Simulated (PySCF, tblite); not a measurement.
# Ge2H10NSi2 radical: geometry, infrared bands and EPR parameters

Aim: predict the infrared bands and EPR parameters of Ge2H10NSi2 radical (`[SiH3]N[SiH][GeH2][GeH3]`).

Computed with tblite 0.8.0 and PySCF 2.14.0, with density-fitted response routines of our own, on a single molecule in the gas phase. Atoms are numbered from 0 throughout.

**1. The starting structure**

15 atoms, charge 0, multiplicity 2; geometry from: force field or distance geometry start.

Bonds of the start (Å): Si0–N1 1.77, N1–Si2 1.80, Si2–Ge3 2.32, Ge3–Ge4 2.38, Si0–H5 1.48, Si0–H6 1.47, Si0–H7 1.48, N1–H8 1.05, Si2–H9 1.48, Ge3–H10 1.55, Ge3–H11 1.54, Ge4–H12 1.55, Ge4–H13 1.56, Ge4–H14 1.54.

**2. Optimising the geometry with GFN2-xTB**

The job: settings as JSON, then the geometry in Å.

```
{"job": {"kind": "relax", "xc": "GFN2-xTB", "basis": "xTB"}, "charge": 0, "multiplicity": 2}
Si    -1.986400    -0.704500    -0.910200
N     -0.661500    -1.671500    -0.234000
Si    -0.243900    -1.011200     1.392400
Ge     0.781000     1.058900     1.161200
Ge     2.368400     0.925400    -0.607600
H     -3.139300    -0.686900     0.018800
H     -2.423800    -1.293800    -2.186900
H     -1.528300     0.677500    -1.153400
H     -1.031400    -2.638800    -0.063400
H     -1.463400    -0.893500     2.228200
H      1.493400     1.424500     2.491200
H     -0.287300     2.120500     0.828600
H      3.046300     2.308200    -0.788500
H      1.637200     0.528700    -1.922500
H      3.434400    -0.135500    -0.275800
```

The run is started by

```
$ OMP_NUM_THREADS=1 python probes_run.py task.json out
```

The driver reads the jobs from task.json and runs them one after another.

The log of the run:

```text
step      E/eV     max force
  0    -416.61606    1.820
  1    -416.70737    1.304
  2    -416.83598    0.860
  3    -416.89448    0.849
  4    -416.94644    0.490
  5    -416.97180    0.536
  6    -416.99720    0.443
  7    -417.01655    0.484
  8    -417.03597    0.386
  9    -417.05337    0.351
 10    -417.06926    0.378
 11    -417.08368    0.367
 12    -417.09356    0.338
 13    -417.09885    0.241
 14    -417.10393    0.186
 15    -417.10999    0.233
 16    -417.11518    0.206
 17    -417.11869    0.211
 18    -417.12129    0.186
 19    -417.12402    0.171
 20    -417.12756    0.167
 21    -417.13096    0.162
 22    -417.13183    0.244
 23    -417.13347    0.072
 24    -417.13393    0.075
 25    -417.13489    0.067
 26    -417.13585    0.089
 27    -417.13752    0.122
 28    -417.13894    0.105
 29    -417.13982    0.062
 30    -417.14025    0.050
 31    -417.14066    0.059
 32    -417.14120    0.065
 33    -417.14188    0.088
 34    -417.14260    0.080
 35    -417.14319    0.079
 36    -417.14362    0.058
 37    -417.14399    0.061
 38    -417.14439    0.062
 39    -417.14483    0.061
 40    -417.14532    0.059
 41    -417.14597    0.078
 42    -417.14696    0.114
 43    -417.14857    0.158
 44    -417.15080    0.177
 45    -417.15295    0.139
 46    -417.15426    0.062
 47    -417.15481    0.106
 48    -417.15429    0.253
 49    -417.15560    0.072
 50    -417.15603    0.065
 51    -417.15727    0.125
 52    -417.15823    0.108
 53    -417.15933    0.088
 54    -417.16008    0.050
 55    -417.16062    0.050
 56    -417.16110    0.050
 57    -417.16175    0.071
 58    -417.16249    0.076
 59    -417.16311    0.052
 60    -417.16350    0.057
 61    -417.16381    0.056
 62    -417.16419    0.075
 63    -417.16449    0.080
 64    -417.16521    0.086
 65    -417.16580    0.089
 66    -417.16676    0.067
 67    -417.16721    0.052
 68    -417.16802    0.059
 69    -417.16842    0.051
 70    -417.16881    0.059
 71    -417.16925    0.051
 72    -417.16990    0.056
 73    -417.17067    0.069
 74    -417.17140    0.057
 75    -417.17196    0.114
 76    -417.17240    0.132
 77    -417.17304    0.162
 78    -417.17396    0.134
 79    -417.17548    0.108
 80    -417.17692    0.092
 81    -417.17748    0.181
 82    -417.17792    0.038
 83    -417.17810    0.037
 84    -417.17831    0.046
 85    -417.17868    0.055
 86    -417.17900    0.057
 87    -417.17930    0.041
 88    -417.17945    0.031
 89    -417.17955    0.025
 90    -417.17967    0.037
 91    -417.17986    0.053
 92    -417.18019    0.064
 93    -417.18078    0.068
 94    -417.18159    0.072
 95    -417.18229    0.062
 96    -417.18269    0.035
 97    -417.18290    0.037
 98    -417.18310    0.033
 99    -417.18340    0.052
100    -417.18381    0.098
101    -417.18432    0.062
102    -417.18497    0.047
103    -417.18548    0.040
104    -417.18574    0.038
105    -417.18611    0.066
106    -417.18649    0.049
107    -417.18706    0.084
108    -417.18775    0.084
109    -417.18851    0.106
110    -417.18889    0.043
111    -417.18930    0.045
112    -417.18975    0.073
113    -417.19021    0.077
114    -417.19135    0.083
115    -417.19270    0.101
116    -417.19412    0.093
117    -417.19038    0.273
118    -417.19566    0.118
119    -417.19626    0.055
120    -417.19763    0.100
121    -417.19821    0.124
122    -417.19908    0.131
123    -417.20005    0.152
124    -417.20138    0.137
125    -417.20274    0.119
126    -417.20396    0.106
127    -417.20472    0.086
128    -417.20527    0.094
129    -417.20590    0.089
130    -417.20664    0.070
131    -417.20741    0.093
132    -417.20846    0.091
133    -417.20947    0.082
134    -417.21072    0.053
135    -417.21126    0.103
136    -417.21204    0.065
137    -417.21294    0.069
138    -417.21403    0.082
139    -417.21531    0.077
140    -417.21658    0.118
141    -417.21721    0.135
142    -417.21835    0.091
143    -417.21887    0.051
144    -417.21917    0.030
145    -417.21931    0.022
146    -417.21944    0.021
147    -417.21953    0.022
148    -417.21959    0.021
149    -417.21964    0.017
150    -417.21968    0.014
151    -417.21971    0.017
152    -417.21976    0.021
153    -417.21983    0.028
154    -417.21991    0.034
155    -417.22001    0.026
156    -417.22011    0.021
157    -417.22018    0.019
158    -417.22022    0.013
159    -417.22026    0.014
160    -417.22029    0.014
161    -417.22034    0.021
162    -417.22041    0.025
163    -417.22050    0.024
164    -417.22057    0.028
165    -417.22062    0.028
166    -417.22068    0.027
167    -417.22079    0.030
168    -417.22100    0.044
169    -417.22133    0.052
170    -417.22169    0.044
171    -417.22199    0.033
172    -417.22218    0.034
173    -417.22237    0.037
174    -417.22262    0.037
175    -417.22295    0.035
176    -417.22330    0.040
177    -417.22349    0.047
178    -417.22380    0.043
179    -417.22396    0.034
180    -417.22411    0.024
181    -417.22421    0.021
182    -417.22435    0.028
183    -417.22444    0.027
184    -417.22458    0.028
185    -417.22469    0.027
186    -417.22479    0.019
187    -417.22487    0.017
188    -417.22494    0.020
189    -417.22500    0.017
190    -417.22505    0.017
191    -417.22509    0.021
192    -417.22512    0.019
193    -417.22515    0.021
194    -417.22519    0.018
195    -417.22526    0.020
196    -417.22535    0.021
197    -417.22543    0.018
198    -417.22549    0.016
199    -417.22556    0.021
200    -417.22566    0.026
201    -417.22580    0.028
202    -417.22596    0.027
203    -417.22614    0.034
204    -417.22636    0.040
205    -417.22641    0.069
206    -417.22690    0.054
207    -417.22722    0.059
208    -417.22743    0.110
209    -417.22835    0.071
210    -417.22880    0.060
211    -417.22766    0.195
212    -417.22979    0.051
213    -417.23022    0.044
214    -417.23112    0.100
215    -417.23175    0.060
216    -417.23225    0.047
217    -417.23330    0.042
218    -417.23371    0.048
219    -417.23401    0.041
220    -417.23423    0.034
221    -417.23446    0.029
222    -417.23451    0.016
223    -417.23455    0.014
224    -417.23458    0.014
225    -417.23460    0.017
226    -417.23462    0.015
227    -417.23466    0.015
228    -417.23469    0.015
229    -417.23473    0.015
230    -417.23476    0.015
231    -417.23479    0.015
232    -417.23483    0.014
233    -417.23488    0.016
234    -417.23492    0.016
235    -417.23495    0.015
236    -417.23498    0.014
237    -417.23500    0.010
```

The steps of the relaxation: (not every step is listed)

```
step  energy from step 0 (eV)  largest force (eV/Å)
   0                   0.0000                1.8202
   1                  -0.0913                1.3036
   2                  -0.2199                0.8598
   3                  -0.2784                0.8490
   4                  -0.3304                0.4896
   5                  -0.3557                0.5357
   6                  -0.3811                0.4427
   7                  -0.4005                0.4836
   8                  -0.4199                0.3864
  30                  -0.5242                0.0502
  52                  -0.5422                0.1079
  74                  -0.5553                0.0566
  96                  -0.5666                0.0349
 118                  -0.5796                0.1176
 140                  -0.6005                0.1184
 162                  -0.6044                0.0248
 184                  -0.6085                0.0277
 206                  -0.6108                0.0536
 228                  -0.6186                0.0150
 232                  -0.6188                0.0143
 233                  -0.6188                0.0158
 234                  -0.6189                0.0155
 235                  -0.6189                0.0154
 236                  -0.6189                0.0139
 237                  -0.6189                0.0097
```

Distances of close pairs at the start and the end, largest changes first:

```
   bond  before (Å)  after (Å)  change (Å)
 N1–Si2       1.804      1.741      -0.064
Ge4–H13       1.556      1.504      -0.052
Ge4–H12       1.551      1.506      -0.045
  N1–H8       1.050      1.007      -0.043
 Si0–N1       1.774      1.734      -0.040
Si2–Ge3       2.321      2.358      +0.037
Ge4–H14       1.540      1.505      -0.035
Ge3–H10       1.552      1.527      -0.025
```

The end geometry stands in the next job.

**3. Harmonic vibrations with GFN2-xTB**

The job: settings as JSON, then the geometry in Å.

```
{"job": {"kind": "ir", "xc": "GFN2-xTB", "basis": "xTB"}, "charge": 0, "multiplicity": 2}
Si    -1.702686    -0.758149    -1.187619
N     -1.661189    -1.305711     0.456902
Si    -0.393759    -1.181512     1.643559
Ge     0.893727     0.749031     1.224555
Ge     2.085349     1.072017    -0.815119
H     -2.998990    -1.182671    -1.710974
H     -0.593449    -1.351263    -1.943047
H     -1.578088     0.705571    -1.174822
H     -2.428941    -1.896538     0.730323
H     -1.155832    -1.094199     2.910429
H      1.999324     0.701503     2.277176
H      0.284549     2.099704     1.603965
H      2.762915     2.410794    -0.945103
H      1.278535     0.954938    -2.078870
H      3.204121     0.084475    -1.013266
```

The log of the run:

```text
mode    cm-1     km/mol
  1     -37.3      0.27
  2      29.2      0.38
  3      62.7      0.21
  4      74.0      0.86
  5      94.4      1.02
  6     110.0      2.90
  7     211.6      5.74
  8     240.4      7.06
  9     254.8     26.62
 10     305.5     58.76
 11     346.1      1.16
 12     357.1     41.73
 13     385.5     14.03
 14     471.9     52.15
 15     556.5    314.31
 16     568.4    242.97
 17     575.5     44.89
 18     607.8     23.41
 19     628.7    208.88
 20     725.1    243.95
 21     764.5    143.31
 22     788.0    204.50
 23     805.1    235.19
 24     817.0    770.14
 25     874.1    204.09
 26     880.2     51.39
 27     886.8    338.91
 28     973.1    208.15
 29    1175.8    178.19
 30    1725.6    392.12
 31    1824.1    573.04
 32    1880.2    283.33
 33    1976.6    584.87
 34    1987.6    651.78
 35    2074.5    433.14
 36    2188.6    328.54
 37    2213.6    199.96
 38    2274.2    339.50
 39    3475.0      1.94
```

Which atoms move in the most intense modes:

```
cm⁻¹  km/mol                                atoms
 817   770.1  H7 26 %, H6 24 %, H5 18 %, Si0 13 %
 887   338.9         H10 41 %, H11 32 %, H13 13 %
1726   392.1                   H11 82 %, H10 16 %
1824   573.0                   H10 82 %, H11 16 %
1977   584.9                   H12 57 %, H14 33 %
1988   651.8                   H13 64 %, H14 33 %
2074   433.1                              H9 96 %
2274   339.5                              H5 97 %
```

**4. g tensor and hyperfine couplings: B3LYP/def2-TZVP-core+pcH-1**

Settings changed since step 3:

```diff
@@ -1,2 +1,2 @@
-{"job": {"kind": "ir", "xc": "GFN2-xTB", "basis": "xTB"}, "charge": 0, "multiplicity": 2}
+{"job": {"kind": "epr", "basis": "pcH-1"}, "charge": 0, "multiplicity": 2}
 Si    -1.702686    -0.758149    -1.187619
```

Level: UKS B3LYP, def2-TZVP-core on Ge, pcH-1 on H N Si, non-relativistic, mean-field spin-orbit, GIAO.

The log of the run:

```text
UKS, coarse grid
  cycle   1  E = -4793.75918366  |g| = 1.87e+00
  cycle   2  E = -4793.58629530  |g| = 1.29e+00
  cycle   3  E = -4793.77920380  |g| = 6.50e-01
  cycle   4  E = -4793.89794058  |g| = 1.79e-01
  cycle   5  E = -4793.90890181  |g| = 4.05e-02
  cycle   6  E = -4793.90949957  |g| = 6.92e-03
  cycle   7  E = -4793.90952571  |g| = 2.16e-03
  cycle   8  E = -4793.90952683  |g| = 8.50e-04
UKS, final grid
  cycle   1  E = -4793.90943469  |g| = 7.92e-04
  cycle   2  E = -4793.90943463  |g| = 1.03e-03
  cycle   3  E = -4793.90943483  |g| = 1.04e-04
  cycle   4  E = -4793.90943484  |g| = 7.96e-05
  cycle   5  E = -4793.90943484  |g| = 1.61e-05
E = -4793.90943484 Eh   <S^2> = 0.7524 (exact 0.7500)
g shifts (ppm)      1          2          3
  rmc          -153       -153       -153
  gc             67         30         42
  oz_so       -1008        801       3725
  total       -1093        678       3615
hyperfine (MHz)  atom isotope    a_iso     a_fc   dipolar eigenvalues
    0  29Si       4.81       4.81     -1.13      0.35      0.78
    1   14N       8.43       8.40     -8.00     -7.68     15.68
    2  29Si    -527.78    -528.67   -133.90     66.54     67.36
    3  73Ge     -42.95     -43.24     -6.59      2.55      4.04
    4  73Ge       1.69       1.70     -0.10     -0.08      0.18
    5    1H       1.63       1.63     -1.41     -1.11      2.52
    6    1H       8.38       8.38     -1.56     -1.15      2.71
    7    1H       3.75       3.74     -1.56     -0.97      2.53
    8    1H     -10.06     -10.10     -8.95     -3.29     12.23
    9    1H      97.19      97.19     -6.94      0.46      6.48
   10    1H      -5.39      -5.40     -2.59     -1.16      3.75
   11    1H      83.99      83.97     -1.65     -0.23      1.88
   12    1H       1.38       1.38     -0.54     -0.36      0.90
   13    1H       0.33       0.32     -0.73     -0.56      1.30
   14    1H      -0.68      -0.68     -0.77     -0.60      1.37
```

Run time: 6.9 min. Hardware: 1 thread of Arm Neoverse V1, shared host; peak memory 1.5 GiB.

Principal g values 2.00123, 2.00300, 2.00593; g(iso) = 2.00339, against 2.00232 for a free electron.

Mean a(iso) over the nuclei that a row names, and the largest dipolar term of the row (other rows stand at the frozen geometry):

```
       nuclei  isotope  a(iso) (MHz)  a(iso) (G, at g = 2.0023)  largest dipolar term (MHz)
          Si2     29Si        -527.8                     -188.3                      -133.9
           H9       1H          97.2                       34.7                        -6.9
          Ge3     73Ge         -42.9                      -15.3                        -6.6
     H10, H11       1H          39.3                       14.0                         3.7
           H8       1H         -10.1                       -3.6                        12.2
           N1      14N           8.4                        3.0                        15.7
          Si0     29Si           4.8                        1.7                        -1.1
   H5, H6, H7       1H           4.6                        1.6                         2.7
          Ge4     73Ge           1.7                        0.6                         0.2
H12, H13, H14       1H           0.3                        0.1                         1.4
```

Mulliken spin populations:

Si0 0.00; N1 0.12; Si2 0.75; Ge3 0.04; Ge4 0.00; H5 0.00; H6 0.01; H7 0.00; H8 -0.01; H9 0.04; H10 0.00; H11 0.04; H12 0.00; H13 0.00; H14 0.00

In first order the couplings over 0.8 MHz of 1H, 14N give 144 distinct lines over 77.2 G, if the averaged nuclei exchange fast; the same motion can average rows kept apart here too.

The fields below are evaluated on a grid from the run's orbitals.

ELF in a plane through or near 6 of the atoms.

Values, 10 rows by 14 columns:
```
0.00 0.00 0.00 0.00 0.00 0.00 0.00 0.00 0.00 0.00 0.00 0.00 0.00 0.00
0.00 0.00 0.00 0.00 0.02 0.05 0.00 0.01 0.50 0.72 0.04 0.00 0.00 0.00
0.00 0.00 0.00 0.29 0.99 0.98 0.14 0.13 0.99 1.00 0.70 0.00 0.00 0.00
0.00 0.00 0.00 0.13 0.95 0.70 0.24 0.68 0.13 0.48 0.01 0.00 0.00 0.00
0.00 0.00 0.02 0.07 0.42 0.20 0.20 0.73 0.58 0.62 0.98 0.88 0.00 0.00
0.00 0.03 0.61 0.56 0.39 0.38 0.50 0.02 0.42 0.88 0.37 0.04 0.00 0.00
0.00 0.02 0.61 0.56 0.17 0.74 0.35 0.26 0.22 0.50 0.93 0.88 0.11 0.00
0.00 0.00 0.01 0.03 0.69 1.00 0.56 0.25 0.86 0.29 0.95 0.96 0.06 0.00
0.00 0.00 0.00 0.00 0.04 0.25 0.01 0.00 0.02 0.01 0.03 0.01 0.00 0.00
0.00 0.00 0.00 0.00 0.00 0.00 0.00 0.00 0.00 0.00 0.00 0.00 0.00 0.00
```
The map spans 12.5 Å across and 10.9 Å up, centred on the molecule. Atoms in the plane (x, y in Å): N1 (2.1, 0.4), Ge4 (-2.4, -0.7), H8 (3.1, 0.6), H9 (1.7, 2.9), H10 (-2.0, 2.4), H13 (-1.7, -2.0).

log10 of the density (e/Å³) in the same plane.

Ten even steps from ' ' (-4.0) to '@' (1.9):
```
                                                        
                              ..........                
              ....::::......::::------::....            
            ..::--------::::----======--::..            
          ..::--==++++====--==++******==--::..          
          ::--==++****++++++++++******==--::..          
        ..::--==++******************++==----::          
      ....::--==++**##%%##************++++==--::        
      ..::----==++****##****++++**######**++==::..      
    ..::--====++********++++==++**##%%##**++==::..      
    ::--==++++**%%##**++++======++**##**++==--::..      
  ..::--==++**##@@@@**++======++++****++++==--::..      
    ..--==++++********++======++**%%##**++++==--::      
    ..::----====++****++==--==++********++++==--::      
      ..::::----==++++++==--====++++++++++==--::::      
        ....::::--====----::----------------::::..      
            ....::::::::......::::::::::::......        
                    ..                                  
                                                        
                                                        
```
The map spans 12.5 Å across and 10.9 Å up, centred on the molecule. Atoms in the plane (x, y in Å): N1 (2.1, 0.4), Ge4 (-2.4, -0.7), H8 (3.1, 0.6), H9 (1.7, 2.9), H10 (-2.0, 2.4), H13 (-1.7, -2.0).

On the surface of density 0.002 e/bohr³ the electrostatic potential runs from -0.14 V near N1 to 1.78 V near H8.

The spin density lies nearest to Si2 60 %; N1 13 %; H9 10 %; Ge3 7 %.

**5. What came out**

| quantity | value |
| --- | --- |
| strongest single infrared mode (GFN2-xTB) | 817 cm⁻¹, 770 km/mol |
| zero-point energy (GFN2-xTB) | 51.7 kcal/mol |
| g(iso) (B3LYP) | 2.00339 |
| ⟨S²⟩ | 0.752 (exact 0.75) |
| largest a(iso) (averaged by class) | 29Si on Si2, -527.8 MHz |
| potential on the surface of density 0.002 e/bohr³, 1st and 99th percentile | -0.14 V and 1.78 V |

Over 237 steps the energy fell by 0.619 eV; of the close pairs, N1–Si2 changed most, 1.804 to 1.741 Å. The lowest mode is imaginary (37i cm⁻¹), so the xTB geometry is not a minimum: the zero-point energy counts the real modes alone, and all values at this geometry belong to a saddle point. The strongest single mode, at 817 cm⁻¹, is spread over several atoms, H7, H6, H5, Si0 among them. GFN2-xTB is a fitted tight-binding method: band positions and strengths are rough. Its intensities can rank the bands wrongly. Most of the unpaired spin sits on Si2 (0.75 e). The isotropic g lies 1.1 ppt above the free-electron value. The hyperfine terms hold no scalar relativity, which the heavier nuclei need. These values are for one conformer; the search (at its own cheap level) found 2 more, at 0.32, 0.43 kcal/mol, and measured spectra average over such forms.
